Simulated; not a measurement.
# Y2C3: from a guess to a relaxed structure, part 3 of 3

The task: take a trial cell of Y2C3 to zero force and stress.

DFT PBE, scalar-relativistic, plane waves, PAW. Earlier steps stand in the parts before.

## (6) Final relaxation

The end of the coarse run is made exact in the group found at a tolerance of 0.06 Å and reduced to its primitive cell, now 5 atoms.

input.yaml reads:

```yaml
crystal:
  lattice:
    - [4.383674389, 0.0, 0.0]
    - [0.0, 4.383674389, 0.0]
    - [0.0, 0.0, 4.383674389]
  atoms:
    - { symbol: "Y", position: [0.5, 0.5, 0.5] }
    - { symbol: "Y", position: [0.0, 0.0, 0.0] }
    - { symbol: C, position: [0.5, 0.0, 0.0] }
    - { symbol: C, position: [0.0, 0.5, 0.0] }
    - { symbol: C, position: [0.0, 0.0, 0.5] }
basis:
  ecutwfc: 420
kpoints:
  mp_grid: { grid: [8, 8, 8] }
hamiltonian:
  xc: pbe
scf:
  occupations: { method: gaussian, width: 0.1 }
output:
  forces: true
  stress: true
  eigenvalues: true
  write_density: true
  write_potential: true
  elf: true
  volumetric_format: npy
relax:
  adjacent_minimum: "off"
  f_tol: 0.01
  max_steps: 80
  cell: { stress_tol: 0.05 }
```

On the command line:

```
> dft run input.yaml --threads 1 --pin off --max-ram 2560MiB --backend cpu --events-out ev --progress --plain --runs-dir out
```

The log of the run:

```text
Warning: RAYON_NUM_THREADS=1 ignored (pool sized by the plan → 1); use --threads N
Engine: dft, aarch64-unknown-linux-gnu
Pseudopotentials: kind: paw
Pseudopotential: Y, paw, valence charge 11, recommended cutoff 420 eV (normal), Y.paw
Pseudopotential: C, paw, valence charge 4, recommended cutoff 420 eV (normal), C.paw
Functional definition: PBE
  parameter kappa = 0.804
  parameter beta = 0.06672455060314922
  exchange = pbe_x(kappa = kappa, mu = beta*pi^2/3)
  correlation = pbe_c(beta = beta)
Crystal: 5 atoms, lattice volume = 84.239 Å³
Basis set: ecut = 420 eV, 1647 PW (Γ), exchange–correlation on 60×60×60 points (8 copies of the dense FFT grid, shifted against one another)
Bands: 22, of which v1, the nominal top of the filled ones, is band 17 counted from 1 (16 counted from 0)
Symmetry: 48 space group operations
Space group: Pm-3m (ITA 221), of the structure as read, at distance tolerance 4.4e-5 Å
k-points: 35 of 512
Non-local potential: Y, projectors of the file, l = 0: 3, l = 1: 2, l = 2: 2, l = 3: 1
Non-local potential: C, projectors of the file, l = 0: 2, l = 1: 2, l = 2: 1
PAW form: soft (Blöchl's): semilocal exchange-correlation on the pseudo side does not see the compensation charge
PAW one-centre angular grid: Y, 590 points (default); XC on 64 Gauss nodes
PAW one-centre angular grid: C, 110 points (default); XC on 64 Gauss nodes
Initial density: superposition of atomic densities (neutral atoms: chi_scale 0, normalization atom), corrected by the library's trained network
Initial wavefunctions: pseudopotential atomic-orbital guess
Functional: x = pbe(κ = 0.804, μ = 0.2195149727645171), c = pbe(β = 0.06672455060314922)
SCF iter   1: F=—  HF=-8442.274483 eV  |F-HF|=—  |Δ(HF+E_count)|=         —  Δρ=7.48e-3  dr2=7.63e-2  ethr=1.77e-3  ⟨swp⟩=4.6  Hψ=3252  notcnv=0
preconditioner: auto → Kerker (q_TF=auto, 2.345 Å⁻¹)  [metal: Δε(μ)=0.039 eV  Ē_g=5.770 eV  σ=0.100 eV  W_gap=0.22  n_scr=18 (ndim 8)  ℏωp=17.2 eV  f_vac=0.000  D(μ)=3.43/eV (n_scr^D=26)]
SCF iter   2: F=—  HF=-8442.260726 eV  |F-HF|=—  |Δ(HF+E_count)|=   1.38e-2  Δρ=3.16e-3  dr2=1.53e-2  ethr=2.24e-4  ⟨swp⟩=1.1  Hψ=1068  notcnv=0  defer=1
SCF iter   3: F=—  HF=-8442.258465 eV  |F-HF|=—  |Δ(HF+E_count)|=   2.26e-3  Δρ=8.26e-4  dr2=9.16e-4  ethr=4.50e-5  ⟨swp⟩=2.0  Hψ=951  notcnv=0  defer=4
SCF iter   4: F=—  HF=-8442.258395 eV  |F-HF|=—  |Δ(HF+E_count)|=   7.05e-5  Δρ=1.67e-4  dr2=2.55e-5  ethr=2.69e-6  ⟨swp⟩=2.0  Hψ=950  notcnv=0  defer=5
SCF iter   5: F=—  HF=-8442.258466 eV  |F-HF|=—  |Δ(HF+E_count)|=   7.13e-5  Δρ=3.42e-5  dr2=9.31e-7  ethr=7.49e-8  ⟨swp⟩=2.0  Hψ=1006  notcnv=0  defer=5
SCF iter   6: F=-8442.258466 eV  HF=-8442.258466 eV  |F-HF|=1.35e-8  |Δ(HF+E_count)|=   3.16e-7  Δρ=7.54e-6  dr2=4.14e-8  ethr=2.94e-10  ⟨swp⟩=10.1  Hψ=5079  notcnv=0
SCF 1 converged in 6 iterations: F = -8442.258466 eV  dr2 = 4.14e-8
relax step   1: F+E_penalty+E_count = -8442.25846635 eV  Δ(F+E_penalty+E_count) = +0.000e0 eV  max|allowed force component| = 5.160e-30 eV/Å  Δτ_max = 0.0000 Å  P = -0.399 GPa  Ω = 84.239 Å³  (6 SCF iters, dr2 threshold 1.00e-7 eV, accepted)
Crystal: 5 atoms, lattice volume = 83.793 Å³
Initial density: handed on by an earlier stage of this run
Initial wavefunctions: those handed on with the density
iter 1 solved again at ethr=5.76e-7 eV; its pass at ethr=3.10e-3 eV (dr2=1.96e-4 eV) is discarded
SCF iter   1: F=—  HF=-8442.259406 eV  |F-HF|=—  |Δ(HF+E_count)|=         —  Δρ=3.89e-4  dr2=1.90e-4  ethr=5.76e-7  ⟨swp⟩=2.2  Hψ=4148  notcnv=0
preconditioner: auto → Kerker (q_TF=auto, 2.347 Å⁻¹)  [metal: Δε(μ)=0.048 eV  Ē_g=5.836 eV  σ=0.100 eV  W_gap=0.26  n_scr=18 (ndim 8)  ℏωp=17.2 eV  f_vac=0.000  D(μ)=3.40/eV (n_scr^D=26)]
SCF iter   2: F=—  HF=-8442.259436 eV  |F-HF|=—  |Δ(HF+E_count)|=   3.07e-5  Δρ=1.71e-4  dr2=4.19e-5  ethr=5.59e-7  ⟨swp⟩=2.0  Hψ=958  notcnv=0
SCF iter   3: F=—  HF=-8442.259429 eV  |F-HF|=—  |Δ(HF+E_count)|=   7.15e-6  Δρ=5.05e-5  dr2=3.29e-6  ethr=1.23e-7  ⟨swp⟩=2.0  Hψ=962  notcnv=0
iter 4 did not close the SCF: its close was put off for the readings that it lacked (scf_convergence_deferred on its scf_iter line)
SCF iter   4: F=-8442.259429 eV  HF=-8442.259429 eV  |F-HF|=2.85e-8  |Δ(HF+E_count)|=   1.03e-7  Δρ=8.44e-6  dr2=6.46e-8  ethr=9.68e-9  ⟨swp⟩=2.0  Hψ=977  notcnv=0
iter 5 did not close the SCF: its close was put off for the readings that it lacked (scf_convergence_deferred on its scf_iter line)
SCF iter   5: F=-8442.259429 eV  HF=-8442.259429 eV  |F-HF|=2.32e-9  |Δ(HF+E_count)|=   3.50e-8  Δρ=2.33e-6  dr2=4.91e-9  ethr=1.90e-10  ⟨swp⟩=2.0  Hψ=1030  notcnv=0
SCF iter   6: F=-8442.259429 eV  HF=-8442.259429 eV  |F-HF|=2.91e-11  |Δ(HF+E_count)|=   3.11e-9  Δρ=4.70e-7  dr2=1.92e-10  ethr=1.45e-11  ⟨swp⟩=4.7  Hψ=3865  notcnv=0
SCF 2 converged in 6 iterations: F = -8442.259429 eV  dr2 = 1.92e-10
relax step   2: F+E_penalty+E_count = -8442.25942917 eV  Δ(F+E_penalty+E_count) = -9.628e-4 eV  max|allowed force component| = 4.625e-30 eV/Å  Δτ_max = 0.0000 Å  P = +0.029 GPa  Ω = 83.793 Å³  energy of the carried Pulay correction = +4.455e-4 eV  (6 SCF iters, dr2 threshold 3.97e-7 eV, accepted)
Initial wavefunctions: pseudopotential atomic-orbital guess (no wavefunctions were taken with the density)
iter 1 solved again at ethr=4.38e-8 eV; its pass at ethr=3.10e-3 eV (dr2=1.49e-5 eV) is discarded
SCF iter   1: F=—  HF=-8442.258912 eV  |F-HF|=—  |Δ(HF+E_count)|=         —  Δρ=1.62e-5  dr2=4.88e-8  ethr=4.38e-8  ⟨swp⟩=3.2  Hψ=5491  notcnv=0
preconditioner: auto → Kerker (q_TF=auto, 2.347 Å⁻¹)  [metal: Δε(μ)=0.047 eV  Ē_g=5.834 eV  σ=0.100 eV  W_gap=0.26  n_scr=18 (ndim 8)  ℏωp=17.2 eV  f_vac=0.000  D(μ)=3.40/eV (n_scr^D=26)]
SCF iter   2: F=—  HF=-8442.258974 eV  |F-HF|=—  |Δ(HF+E_count)|=   6.27e-5  Δρ=7.89e-6  dr2=7.65e-9  ethr=1.44e-10  ⟨swp⟩=2.1  Hψ=1362  notcnv=0
SCF iter   3: F=—  HF=-8442.258974 eV  |F-HF|=—  |Δ(HF+E_count)|=   3.17e-8  Δρ=2.39e-6  dr2=7.32e-10  ethr=2.25e-11  ⟨swp⟩=2.0  Hψ=1088  notcnv=0
iter 4 did not close the SCF: its close was put off for the readings that it lacked (scf_convergence_deferred on its scf_iter line)
SCF iter   4: F=-8442.258974 eV  HF=-8442.258974 eV  |F-HF|=3.82e-11  |Δ(HF+E_count)|=   3.20e-9  Δρ=3.15e-7  dr2=1.78e-11  ethr=2.15e-12  ⟨swp⟩=2.0  Hψ=1089  notcnv=0
iter 5 did not close the SCF: its close was put off for the readings that it lacked (scf_convergence_deferred on its scf_iter line)
SCF iter   5: F=-8442.258974 eV  HF=-8442.258974 eV  |F-HF|=1.82e-12  |Δ(HF+E_count)|=  4.18e-11  Δρ=3.16e-8  dr2=9.20e-13  ethr=1.00e-12  ⟨swp⟩=1.0  Hψ=770  notcnv=0
iter 6 did not close the SCF: its close was put off for the readings that it lacked (scf_convergence_deferred on its scf_iter line)
SCF iter   6: F=-8442.258974 eV  HF=-8442.258974 eV  |F-HF|=0.00e0  |Δ(HF+E_count)|=  1.82e-12  Δρ=8.79e-9  dr2=8.26e-14  ethr=1.00e-12  ⟨swp⟩=1.0  Hψ=770  notcnv=0
iter 7 did not close the SCF: its close was put off for the readings that it lacked (scf_convergence_deferred on its scf_iter line)
SCF iter   7: F=-8442.258974 eV  HF=-8442.258974 eV  |F-HF|=0.00e0  |Δ(HF+E_count)|=    0.00e0  Δρ=3.73e-9  dr2=8.76e-15  ethr=1.00e-12  ⟨swp⟩=1.0  Hψ=770  notcnv=0
SCF iter   8: F=-8442.258974 eV  HF=-8442.258974 eV  |F-HF|=1.82e-12  |Δ(HF+E_count)|=  1.82e-12  Δρ=9.69e-10  dr2=4.91e-16  ethr=1.00e-12  ⟨swp⟩=2.0  Hψ=2006  notcnv=0
SCF 3 converged in 8 iterations: F = -8442.258974 eV  dr2 = 4.91e-16
relax step   3: F+E_penalty+E_count = -8442.25897437 eV  Δ(F+E_penalty+E_count) = +4.548e-4 eV  max|allowed force component| = 7.682e-30 eV/Å  Δτ_max = 0.0000 Å  P = +0.022 GPa  Ω = 83.793 Å³  stress off target by 2.22e-2 GPa  SCF on the basis re-selected at this cell (its energy is not comparable with the rows above)  (8 SCF iters)
basis re-selected at this cell: Δ(F+E_penalty+E_count) = +4.548e-4 eV, ΔP = -0.006 GPa vs the last step (what re-selecting the basis moved, of the pressure what is left beyond the Pulay correction that the steps carried, after the strain that the cell walked since its last selection, with what the two solves' SCF thresholds leave and, on support functions, any second-order correction that the steps lacked; it is no measure of the basis error at this ecutwfc). This SCF's stress stands 2.22e-2 GPa from its target on what of the cell is left free (relax.cell.stress_tol is 5.00e-2 GPa) and its largest allowed force component is 7.68e-30 eV/Å (relax.f_tol is 1.00e-2 eV/Å): within both
SCF converged after 8 iterations
Free energy (F): -8442.258974 eV
Harris-Foulkes:  -8442.258974 eV  (|F-HF|=1.82e-12)
Internal energy: -8442.241977 eV  (E = F + TS)
E sigma→0 (E₀):  -8442.250476 eV
Entropy (-TS):   -0.016997 eV (-3.399 meV/atom)
Fermi energy:    8.631019 eV
--- Per-component energies (eV) ---
  E_band       = -200.138034
  E_kinetic    = 855.917615
  E_local      = -1435.143054  (includes V_loc(G=0)·N_el)
  E_nonlocal   = 184.212891
  E_hartree    = 443.716796
  E_xc         = -486.413655
  E_vxc        = -570.827300  (∫ρ·V_xc dr)
  E_paw        = -5944.711925  (= ΣΔE_a)
  E_vpaw       = -121.731794  (= ΣTr[D̂ρ^β])
  E_aug_tail   = 0.000016  (compensation charges beyond the density's cutoff)
  E_ewald      = -2059.820662
  E_smearing   = -0.016997  (= −TS)
  E_closure    = 0.000000  (closes the sum)
  Σ components = -8442.258974   (vs F -8442.258974, Δ=0.00e0)
--- Forces (eV/Å), atoms counted from 1 ---
  atom   1  Y      0.00000000    -0.00000000     0.00000000
  atom   2  Y     -0.00000000     0.00000000    -0.00000000
  atom   3  C     -0.00000000    -0.00000000     0.00000000
  atom   4  C      0.00000000    -0.00000000    -0.00000000
  atom   5  C      0.00000000     0.00000000     0.00000000
  max |Σ_I F_I| component: 8.92e-30 eV/Å
--- Stress (GPa, compression-positive) ---
        0.022172       0.000000      -0.000000
        0.000000       0.022172      -0.000000
       -0.000000      -0.000000       0.022172
  P = ⅓ Tr σ = 0.0222 GPa (0.222 kbar)
--- Band table (eV; the first three rows and the last of 35) ---
  k-point 0: bands = ["-34.4924", "-30.8352", "-14.3488", "-14.3488", "-14.3488", "-11.3656", "-11.3656", "-11.3656", "-1.6258", "-0.1200", "-0.1200", "7.6882", "7.6882", "7.6882", "9.0403", "9.0403", "9.0403", "10.7343", "10.7343", "10.7728", "10.7728", "10.7728"]
  k-point 1: bands = ["-34.4922", "-30.8349", "-14.3542", "-14.3478", "-14.3478", "-11.3925", "-11.3648", "-11.3648", "-1.5119", "-0.1021", "-0.0229", "7.4675", "7.6296", "7.6296", "8.6201", "8.6794", "8.6794", "10.1618", "10.6904", "10.6904", "10.9054", "10.9382"]
  k-point 2: bands = ["-34.4917", "-30.8342", "-14.3674", "-14.3454", "-14.3454", "-11.4559", "-11.3627", "-11.3627", "-1.2444", "-0.0577", "0.2580", "7.0151", "7.5026", "7.5026", "7.9818", "8.1100", "8.1100", "8.9114", "10.6314", "10.6314", "11.1472", "11.3252"]
  k-point 34: bands = ["-34.4885", "-30.8288", "-14.3750", "-14.3750", "-14.3750", "-11.5145", "-11.5145", "-11.5145", "1.1230", "1.1230", "1.1230", "5.3963", "5.3963", "5.3963", "6.4713", "6.6682", "6.6682", "10.6022", "10.6022", "10.6022", "11.9845", "11.9845"]
--- Relaxed structure (2 steps of the walk, 2 accepted, 1 SCFs on fresh bases) ---
  F+E_penalty+E_count = -8442.25897437 eV   max|allowed force component| = 7.682e-30 eV/Å   (the final SCF, on the basis selected at the relaxed cell)
  cell:  # Å, volume = 83.7926 Å³
    - [4.375911242144652, -3.209883240645393e-35, -9.62964972193618e-35]
    - [9.62964972193618e-35, 4.375911242144652, 1.6049416203226965e-35]
    - [-9.62964972193618e-35, 1.6049416203226965e-35, 4.375911242144652]
  atoms:
    - { symbol: Y, position: [0.5, 0.5, 0.5] }
    - { symbol: Y, position: [6.86471044851378e-38, 1.0583095274792078e-37, -6.006621642449557e-38] }
    - { symbol: C, position: [0.5, -5.148532836385346e-38, -3.1463256222355563e-38] }
    - { symbol: C, position: [1.830589452937012e-37, 0.5, -3.146325622235523e-38] }
    - { symbol: C, position: [2.9747078610226313e-37, -2.2882368161712985e-38, 0.5] }
```

Run time: 9.6 s. Hardware: 1 thread of Arm Neoverse V2, shared host; peak memory 0.36 GiB.

Relaxation path:

```csv
step,energy from step 1 (eV/cell),largest force component (eV/Å),pressure (GPa),volume (Å³)
1,0.0000,0.0000,-0.40,84.24
2,-0.0010,0.0000,0.03,83.79
3,-0.0005,0.0000,0.02,83.79
```

Step 1 is the start. Step 3 repeats the geometry before it on a plane-wave basis chosen anew for that cell, so its energy need not be comparable with the rows above.

|  | before | after | change |
| --- | --- | --- | --- |
| a (Å) | 4.384 | 4.376 | -0.2 % |
| b (Å) | 4.384 | 4.376 | -0.2 % |
| c (Å) | 4.384 | 4.376 | -0.2 % |
| volume (Å³/atom) | 16.85 | 16.76 | -0.5 % |
| shortest distance (Å) | 2.192 | 2.188 | -0.2 % |
| space group (0.01 Å) | Pm-3m | Pm-3m | same |

Forces and stress were held to the start's 48 operations: a distortion of lower symmetry was not tested.

Density in a lattice plane of the grid's cell (edges 4.38 and 4.38 Å, at 0.000 of the third edge), which holds Y and C.

Ten even steps from ' ' (0.04 e/Å³) to '@' (3.67 e/Å³):
```
@@@@@@##==::....::----======----::....::==##@@@@
@@@@##++--........::::------::::........--++##@@
**++==::..        ....::::::....        ..::==++
--::::..              ......              ..::::
......                                      ....
......                                      ....
::::::..                                  ..::::
==----::..                              ..::----
====--::..                              ..::--==
======--....                          ....--====
====--::..                              ..::--==
==----::..                              ..::----
::::::..                                  ..::::
......                                      ....
......                                      ....
--::::..              ......              ..::::
**++==::..        ....::::::....        ..::==++
@@@@##++--........::::------::::........--++##@@
@@@@@@##==::....::----======----::....::==##@@@@
%%@@@@%%++::....::--==========--::....::++%%@@@@
```
Columns run along the first of these edges and rows up along the second, over one cell in 24 and 20 even steps from the bottom left corner. Atoms in the plane (fractional): Y at (0.00, 1.00), C at (0.50, 1.00), C at (0.00, 0.50).

ELF in the same plane.

Values, 12 rows by 12 columns:
```
0.73 0.82 0.69 0.29 0.69 0.74 0.50 0.74 0.69 0.29 0.69 0.82
0.79 0.69 0.32 0.16 0.57 0.80 0.80 0.80 0.57 0.16 0.32 0.69
0.38 0.29 0.16 0.14 0.34 0.59 0.67 0.59 0.34 0.14 0.16 0.29
0.72 0.69 0.57 0.34 0.22 0.27 0.32 0.27 0.22 0.34 0.57 0.69
0.54 0.74 0.80 0.59 0.27 0.13 0.11 0.13 0.27 0.59 0.80 0.74
0.02 0.50 0.80 0.67 0.32 0.11 0.07 0.11 0.32 0.67 0.80 0.50
0.54 0.74 0.80 0.59 0.27 0.13 0.11 0.13 0.27 0.59 0.80 0.74
0.72 0.69 0.57 0.34 0.22 0.27 0.32 0.27 0.22 0.34 0.57 0.69
0.38 0.29 0.16 0.14 0.34 0.59 0.67 0.59 0.34 0.14 0.16 0.29
0.79 0.69 0.32 0.16 0.57 0.80 0.80 0.80 0.57 0.16 0.32 0.69
0.73 0.82 0.69 0.29 0.69 0.74 0.50 0.74 0.69 0.29 0.69 0.82
0.34 0.73 0.79 0.38 0.72 0.54 0.02 0.54 0.72 0.38 0.79 0.73
```
Columns run along the first of these edges and rows up along the second, over one cell in 12 and 12 even steps from the bottom left corner. Atoms in the plane (fractional): Y at (0.00, 1.00), C at (0.50, 1.00), C at (0.00, 0.50).

Both are smooth fields of the valence electrons: close to the nuclei they are not physical.

Maxima of ELF outside the ion cores: 0.83 beside C, off the lines to its neighbours, 0.7 Å from C.

## (7) What came out

What follows sums up all 3 parts. Changes of volume or cell count from the first structure of part 1.

```
                              quantity                                                                      value
symmetry at the end (tolerance 0.05 Å)                                                space group Pm-3m (No. 221)
                     conventional cell  a = 4.376 Å, b = 4.376 Å, c = 4.376 Å, α = 90.00°, β = 90.00°, γ = 90.00°
                                volume                                                              16.76 Å³/atom
              energy over the elements                                                              +1.58 eV/atom
                       gap on the mesh                                                               none (metal)
```

The symmetry goes from space group Fm-3m (No. 225) to space group Pm-3m (No. 221), and the volume per atom shrinks by 14.7 % from the first guess. The formation energy is positive, so the separate elements lie lower. No finished test with a distortion of lower symmetry is shown, so the end may be a saddle point. Other magnetic orders were not searched.
